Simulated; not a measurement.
# PtSe (Fm-3m): further runs, part 2 of 2

Earlier steps stand in the parts before.

**3. Relaxation of cell and atoms, PBE+U**

input.yaml

```yaml
crystal:
  lattice:
    - [0.0, 2.79841113, 2.79841113]
    - [2.79841113, 0.0, 2.79841113]
    - [2.79841113, 2.79841113, 0.0]
  atoms:
    - { symbol: Pt, position: [0.5, 0.5, 0.5] }
    - { symbol: Se, position: [0.0, 0.0, 0.0] }
hamiltonian:
  xc: pbe
  pseudopotentials: { kind: paw }
  hubbard: { sites: [{ species: Pt, l: d, u_eff: 1.0 }] }
kpoints:
  mp_grid: { grid: [8, 8, 8] }
scf:
  occupations: { method: fermi_dirac, width: 0.05 }
output:
  forces: true
  stress: true
  eigenvalues: true
  write_density: true
  write_potential: true
  elf: true
  volumetric_format: npy
relax:
  f_tol: 0.01
  max_steps: 40
  cell: { stress_tol: 0.05 }
```

Potentials or basis: built-in PAW.

On the command line:

```console
$ dft run input.yaml --threads 2 --pin off --max-ram 5632MiB --backend cpu --events-out ev --progress --plain --runs-dir out
```

What it wrote:

```text
Warning: RAYON_NUM_THREADS=2 ignored (pool sized by the plan → 2); use --threads N
Pt: projections on atomic orbitals take those of the free atom [Kr 4d10 4f14] 5s2 5p6 5d9 6s1, of charge +0.00 (hamiltonian.pseudopotentials.projection_atoms); the dataset's partial waves leave at most 9.1e-5 of an orbital's norm unspanned inside its sphere
Se: projections on atomic orbitals take those of the free atom [Ar] 3d10 4s2 4p4, of charge +0.00 (hamiltonian.pseudopotentials.projection_atoms); the dataset's partial waves leave at most 2.3e-6 of an orbital's norm unspanned inside its sphere
Engine: dft, x86_64-unknown-linux-gnu
Pseudopotentials: kind: paw
Pseudopotential: Pt, paw, valence charge 18, recommended cutoff 420 eV (normal), Pt.paw
Pseudopotential: Se, paw, valence charge 16, recommended cutoff 420 eV (normal), Se.paw
Functional definition: PBE
  parameter kappa = 0.804
  parameter beta = 0.06672455060314922
  exchange = pbe_x(kappa = kappa, mu = beta*pi^2/3)
  correlation = pbe_c(beta = beta)
Crystal: 2 atoms, lattice volume = 43.829 Å³
Basis set: ecut = 420 eV, 869 PW (Γ), exchange–correlation on 54×54×54 points (8 copies of the dense FFT grid, shifted against one another)
Bands: 21, of which v1, the nominal top of the filled ones, is band 17 counted from 1 (16 counted from 0)
Symmetry: 48 space group operations
Space group: Fm-3m (ITA 225), of the structure as read, at distance tolerance 3.5e-5 Å
k-points: 29 of 512
Non-local potential: Pt, projectors of the file, l = 0: 3, l = 1: 2, l = 2: 2, l = 3: 1
Non-local potential: Se, projectors of the file, l = 0: 2, l = 1: 2, l = 2: 3, l = 3: 1
PAW form: soft (Blöchl's): semilocal exchange-correlation on the pseudo side does not see the compensation charge
PAW one-centre angular grid: Pt, 590 points (default); XC on 64 Gauss nodes
PAW one-centre angular grid: Se, 590 points (default); XC on 64 Gauss nodes
Initial density: superposition of atomic densities (chi_scale 0.1, normalization cell, long waves kept (reshape's long-wave potential 0.00 eV rms))
Initial wavefunctions: pseudopotential atomic-orbital guess
Functional: x = pbe(κ = 0.804, μ = 0.2195149727645171), c = pbe(β = 0.06672455060314922)
iter 1 solved again at ethr=1.61e-3 eV; its pass at ethr=3.10e-3 eV (dr2=5.46e-1 eV) is discarded
SCF iter   1: F=—  HF=-17991.467447 eV  |F-HF|=—  |Δ(HF+E_count)|=         —  Δρ=3.83e-2  dr2=5.47e-1  ethr=1.61e-3  ⟨swp⟩=1.0  Hψ=3370  notcnv=0
preconditioner: auto → Kerker (q_TF=auto, 2.615 Å⁻¹)  [metal: Δε(μ)=0.038 eV  Ē_g=8.893 eV  σ=0.050 eV  W_gap=0.19  n_scr=14 (ndim 8)  ℏωp=22.4 eV  f_vac=0.004  D(μ)=1.71/eV (n_scr^D=14)]
SCF iter   2: F=—  HF=-17991.393256 eV  |F-HF|=—  |Δ(HF+E_count)|=   7.42e-2  Δρ=2.29e-2  dr2=1.37e-1  ethr=1.61e-3  ⟨swp⟩=2.0  Hψ=735  notcnv=0
SCF iter   3: F=—  HF=-17991.370285 eV  |F-HF|=—  |Δ(HF+E_count)|=   2.30e-2  Δρ=5.75e-3  dr2=1.48e-2  ethr=4.04e-4  ⟨swp⟩=2.6  Hψ=1139  notcnv=0
SCF iter   4: F=—  HF=-17991.364741 eV  |F-HF|=—  |Δ(HF+E_count)|=   5.54e-3  Δρ=1.42e-3  dr2=3.71e-4  ethr=4.36e-5  ⟨swp⟩=2.0  Hψ=1118  notcnv=0
[... 65 lines left out ...]
Harris-Foulkes:  -17991.732624 eV  (|F-HF|=3.64e-12)
Internal energy: -17991.726587 eV  (E = F + TS)
E sigma→0 (E₀):  -17991.729606 eV
Entropy (-TS):   -0.006037 eV (-3.018 meV/atom)
Fermi energy:    15.535740 eV
--- Per-component energies (eV) ---
  E_band       = -544.282593
  E_kinetic    = 757.473024
  E_local      = -3866.015602  (includes V_loc(G=0)·N_el)
  E_nonlocal   = -391.594122
  E_hartree    = 1717.267249
  E_xc         = -365.470987
  E_vxc        = -400.416208  (∫ρ·V_xc dr)
  E_hubbard    = 0.400975  (on-site DFT+U / exact-exchange correction)
  E_vhub       = -3.694469  (the Hubbard potential's part of the band-sum identity)
  E_paw        = -11368.237463  (= ΣΔE_a)
  E_vpaw       = -74.569280  (= ΣTr[D̂ρ^β])
  E_aug_tail   = -0.000438  (compensation charges beyond the density's cutoff)
  E_ewald      = -4475.549224
  E_smearing   = -0.006037  (= −TS)
  E_closure    = 0.000000  (closes the sum)
  Σ components = -17991.732624   (vs F -17991.732624, Δ=0.00e0)
--- Forces (eV/Å), atoms counted from 1 ---
  atom   1  Pt    -0.00000000     0.00000000    -0.00000000
  atom   2  Se     0.00000000    -0.00000000    -0.00000000
  max |Σ_I F_I| component: 1.86e-28 eV/Å
--- Stress (GPa, compression-positive) ---
        0.009986       0.000000       0.000000
        0.000000       0.009986      -0.000000
        0.000000      -0.000000       0.009986
  P = ⅓ Tr σ = 0.0100 GPa (0.100 kbar)
--- Band table (eV; the first three rows and the last of 29) ---
  k-point 0: bands = ["-82.2812", "-36.5513", "-36.5513", "-36.5513", "-33.1787", "-33.1787", "-33.1769", "-33.1769", "-33.1769", "0.3328", "12.0248", "12.0248", "12.0248", "12.2474", "12.2474", "14.0977", "14.0977", "14.0977", "16.9068", "25.3859", "27.0813"]
  k-point 1: bands = ["-82.2811", "-36.5533", "-36.5519", "-36.5519", "-33.1782", "-33.1782", "-33.1768", "-33.1768", "-33.1768", "0.5105", "11.4916", "11.5833", "11.5833", "12.1873", "12.1873", "13.3838", "14.9421", "14.9421", "18.2573", "24.5001", "26.2740"]
  k-point 2: bands = ["-82.2811", "-36.5581", "-36.5532", "-36.5532", "-33.1772", "-33.1772", "-33.1766", "-33.1766", "-33.1766", "0.9943", "9.9243", "10.7454", "10.7454", "12.5124", "12.5124", "13.2005", "16.3758", "16.3758", "19.8678", "23.0654", "24.3538"]
  k-point 28: bands = ["-82.2808", "-36.5600", "-36.5600", "-36.5578", "-33.1785", "-33.1764", "-33.1764", "-33.1764", "-33.1758", "1.8618", "9.8194", "10.1923", "10.1923", "13.3743", "13.4485", "13.4485", "13.7730", "14.0064", "20.6017", "23.3054", "24.2232"]
Occupation matrices written to <dir>
--- Relaxed structure (5 steps of the walk, 5 accepted, 1 SCFs on fresh bases) ---
  F+E_penalty+E_count = -17991.73262386 eV   max|allowed force component| = 9.230e-29 eV/Å   (the final SCF, on the basis selected at the relaxed cell)
  cell:  # Å, volume = 36.9597 Å³
    - [3.6782216862465055e-34, 2.643825418522848, 2.643825418522848]
    - [2.643825418522848, -2.4362247532282035e-34, 2.643825418522848]
    - [2.643825418522848, 2.643825418522848, -9.935975464146399e-34]
  atoms:
    - { symbol: Pt, position: [0.5000000000000001, 0.5000000000000001, 0.5000000000000001] }
    - { symbol: Se, position: [1.6517343777609753e-33, -1.559971356774384e-33, -1.927023440721099e-33] }
```

v_z.tsv:

```text
# z_ang	v_es[eV]	v_tot[eV]
# format = dft-planar-average/11
# xc	pbe
# density_cutoff_ev	1680
# datasets	Pt=:simpson_from_first_knot:soft	Se=:simpson_from_first_knot:soft
# lattice	0.000000000	2.643825419	2.643825419
# lattice	2.643825419	-0.000000000	2.643825419
# lattice	2.643825419	2.643825419	-0.000000000
# sites	2
# site	78	2.643825419	2.643825419	2.643825419
# site	34	-0.000000000	-0.000000000	0.000000000
0.000000	1.186451e1	4.292009e-1
0.149557	1.184076e1	4.422101e-1
0.299115	1.177044e1	4.712851e-1
0.448672	1.164344e1	4.670175e-1
0.598229	1.145403e1	3.552033e-1
0.747787	1.112241e1	-1.294479e-2
[... 17 lines left out ...]
3.439819	1.177044e1	4.712851e-1
3.589376	1.184076e1	4.422101e-1
```

It took 6.2 s on 2 threads of Intel Xeon Platinum 8488C (Sapphire Rapids), shared host; peak memory 0.42 GiB.

What came out:

| Item | Value |
| --- | --- |
| Free energy | -17991.7326 eV |
| Relaxed volume | 18.48 Å³/atom |
| Relaxed cell | a = 3.739 Å, b = 3.739 Å, c = 3.739 Å, α = 60.00°, β = 60.00°, γ = 60.00° |
| Space group after relaxing (to 0.05 Å) | Fm-3m (No. 225) |
| Energy gained by relaxing | 183.9 meV/atom |
| Ionic steps | 6 |
| Pressure after relaxing | 0.0 GPa |
| Band gap on the k mesh | none (metal or under the smearing width) |

Step by step:
```csv
step,energy change (eV),largest force (eV/Å),volume (Å³)
1,0.0000,0.0000,43.83
2,-0.3633,0.0000,37.73
3,-0.3685,0.0000,36.62
4,-0.3697,0.0000,36.97
5,-0.3697,0.0000,36.96
6,-0.3679,0.0000,36.96
```

Final structure:
```cif
data_structure
_symmetry_space_group_name_H-M 'P 1'
_symmetry_Int_Tables_number 1
_cell_length_a 3.7389
_cell_length_b 3.7389
_cell_length_c 3.7389
_cell_angle_alpha 60.000
_cell_angle_beta 60.000
_cell_angle_gamma 60.000
_cell_volume 36.96
loop_
_atom_site_label
_atom_site_type_symbol
_atom_site_fract_x
_atom_site_fract_y
_atom_site_fract_z
_atom_site_occupancy
Pt1 Pt 0.50000 0.50000 0.50000 1
Se1 Se 0.00000 0.00000 0.00000 1
```

Levels at points of the mesh, in eV from the Fermi level:
| k point | band 14 | band 15 | band 16 | band 17 | band 18 | band 19 | band 20 | band 21 |
| --- | --- | --- | --- | --- | --- | --- | --- | --- |
| (0.00, 0.00, 0.00) | -3.29 | -3.29 | -1.44 | -1.44 | -1.44 | 1.37 | 9.85 | 11.55 |
| (0.00, 0.00, -0.50) | -2.48 | -2.48 | -1.95 | 2.84 | 2.84 | 3.33 | 6.29 | 6.29 |
| (0.00, -0.50, -0.50) | -3.13 | -2.80 | -2.16 | -2.16 | -1.32 | 0.11 | 8.54 | 11.47 |

Eigenvalues of the final occupation matrices:
| site | spin | trace | eigenvalues |
| --- | --- | --- | --- |
| site 1 | 1 | 4.50 | 0.77 0.77 0.98 0.98 0.98 |

Caveat: the volume moved by over 15 %; the plane-wave basis is chosen anew once the cell has moved, so the energies of steps on either side of that aren't comparable; U without spin polarisation on a metal has little footing. Spin-orbit coupling is left out, which matters for the levels of Pt.

**4. Relaxation of cell and atoms, PBE+U**

Changes to input.yaml since step 3:

```diff
@@ -11,3 +11,3 @@
   pseudopotentials: { kind: paw }
-  hubbard: { sites: [{ species: Pt, l: d, u_eff: 1.0 }] }
+  hubbard: { sites: [{ species: Pt, l: d, u_eff: 2.0 }] }
 kpoints:
```

On the command line:

```console
$ dft run input.yaml --threads 2 --pin off --max-ram 5632MiB --backend cpu --events-out ev --progress --plain --runs-dir out
```

It took 5.2 s on 2 threads of Intel Xeon Platinum 8488C (Sapphire Rapids), shared host; peak memory 0.42 GiB.

It converged, with:

| Property | Result |
| --- | --- |
| Free energy | -17991.3373 eV |
| Relaxed volume | 18.50 Å³/atom |
| Relaxed cell | a = 3.741 Å, b = 3.741 Å, c = 3.741 Å, α = 60.00°, β = 60.00°, γ = 60.00° |
| Space group after relaxing (to 0.05 Å) | Fm-3m (No. 225) |
| Energy gained by relaxing | 181.3 meV/atom |
| Ionic steps | 5 |
| Pressure after relaxing | 0.0 GPa |
| Band gap on the k mesh | none (metal or under the smearing width) |

Step by step:
| step | energy change (eV) | largest force (eV/Å) | volume (Å³) |
| --- | --- | --- | --- |
| 1 | 0.0000 | 0.0000 | 43.83 |
| 2 | -0.3585 | 0.0000 | 37.73 |
| 3 | -0.3632 | 0.0000 | 36.67 |
| 4 | -0.3643 | 0.0000 | 37.01 |
| 5 | -0.3625 | 0.0000 | 37.01 |

Final structure:
```
CELL_PARAMETERS angstrom
0.00000 2.64494 2.64494
2.64494 0.00000 2.64494
2.64494 2.64494 0.00000
ATOMIC_POSITIONS crystal
Pt 0.50000 0.50000 0.50000
Se 0.00000 0.00000 0.00000
```

Levels at points of the mesh, in eV from the Fermi level:
| k point | band 14 | band 15 | band 16 | band 17 | band 18 | band 19 | band 20 | band 21 |
| --- | --- | --- | --- | --- | --- | --- | --- | --- |
| (0.00, 0.00, 0.00) | -3.39 | -3.39 | -1.37 | -1.37 | -1.37 | 1.46 | 9.95 | 11.65 |
| (0.00, 0.00, -0.50) | -2.75 | -2.75 | -2.16 | 2.85 | 2.85 | 3.42 | 6.40 | 6.40 |
| (0.00, -0.50, -0.50) | -3.05 | -2.90 | -2.45 | -2.45 | -1.34 | 0.20 | 8.66 | 11.55 |

Eigenvalues of the final occupation matrices:
```csv
site,spin,trace,eigenvalues
site 1,1,4.51,0.78 0.78 0.98 0.98 0.98
```

Caveat: the volume moved by over 15 %; the plane-wave basis is chosen anew once the cell has moved, so the energies of steps on either side of that aren't comparable; U without spin polarisation on a metal has little footing. The run has no spin-orbit coupling, so splittings on Pt are missing.

**5. Relaxation of cell and atoms, PBE+U**

Changes to input.yaml since step 4:

```diff
@@ -11,3 +11,3 @@
   pseudopotentials: { kind: paw }
-  hubbard: { sites: [{ species: Pt, l: d, u_eff: 2.0 }] }
+  hubbard: { sites: [{ species: Pt, l: d, u_eff: 3.0 }] }
 kpoints:
```

On the command line:

```console
$ dft run input.yaml --threads 2 --pin off --max-ram 5632MiB --backend cpu --events-out ev --progress --plain --runs-dir out
```

Wall time 5.7 s (2 threads of Intel Xeon Platinum 8488C (Sapphire Rapids), shared host); peak memory 0.42 GiB.

It converged, with:

```
Free energy                            : -17990.9529 eV
Relaxed volume                         : 18.53 Å³/atom
Relaxed cell                           : a = 3.742 Å, b = 3.742 Å, c = 3.742 Å, α = 60.00°, β = 60.00°, γ = 60.00°
Space group after relaxing (to 0.05 Å) : Fm-3m (No. 225)
Energy gained by relaxing              : 177.9 meV/atom
Ionic steps                            : 5
Pressure after relaxing                : 0.0 GPa
Band gap on the k mesh                 : none (metal or under the smearing width)
```

The path:
```
step  energy change (eV)  largest force (eV/Å)  volume (Å³)
   1              0.0000                0.0000        43.83
   2             -0.3523                0.0000        37.73
   3             -0.3565                0.0000        36.74
   4             -0.3574                0.0000        37.05
   5             -0.3557                0.0000        37.05
```

Final structure:
```
CELL_PARAMETERS angstrom
0.00000 2.64598 2.64598
2.64598 0.00000 2.64598
2.64598 2.64598 0.00000
ATOMIC_POSITIONS crystal
Pt 0.50000 0.50000 0.50000
Se 0.00000 0.00000 0.00000
```

Levels at points of the mesh, in eV from the Fermi level:
```csv
k point,band 14,band 15,band 16,band 17,band 18,band 19,band 20,band 21
"(0.00, 0.00, 0.00)",-3.49,-3.49,-1.29,-1.29,-1.29,1.56,10.05,11.75
"(0.00, 0.00, -0.50)",-3.02,-3.02,-2.36,2.86,2.86,3.52,6.51,6.51
"(0.00, -0.50, -0.50)",-2.96,-2.96,-2.74,-2.74,-1.38,0.30,8.78,11.62
```

Eigenvalues of the final occupation matrices:
```tsv
site	spin	trace	eigenvalues
site 1	1	4.53	0.79 0.79 0.99 0.99 0.99
```

Caveat: the volume moved by over 15 %; the plane-wave basis is chosen anew once the cell has moved, so the energies of steps on either side of that aren't comparable; U without spin polarisation on a metal has little footing. The run has no spin-orbit coupling, so splittings on Pt are missing.

**6. Overview**

| level | U | hubbard projectors | double counting | gap on the mesh (eV) | pressure (GPa) | relaxed volume (Å³/atom) |
| --- | --- | --- | --- | --- | --- | --- |
| PBE | - | - | - | none | 0.0 | 18.47 |
| PBE+U | Pt d U = 1 eV | ortho-atomic (the default) | fll (the default) | none | 0.0 | 18.48 |
| PBE+U | Pt d U = 2 eV | ortho-atomic (the default) | fll (the default) | none | 0.0 | 18.50 |
| PBE+U | Pt d U = 3 eV | ortho-atomic (the default) | fll (the default) | none | 0.0 | 18.53 |

Alike in all rows: task relaxation of cell and atoms; potentials or basis built-in PAW; no spin polarisation; cell relaxed; k mesh 8 × 8 × 8; cutoff (eV) 420; smearing fermi-dirac 0.05 eV.

Caveats: the volume moved by over 15 %; the plane-wave basis is chosen anew once the cell has moved, so the energies of steps on either side of that aren't comparable; U without spin polarisation on a metal has little footing (some runs).

Total energies depend on the potentials used, so only differences within one code and one set of settings carry meaning.
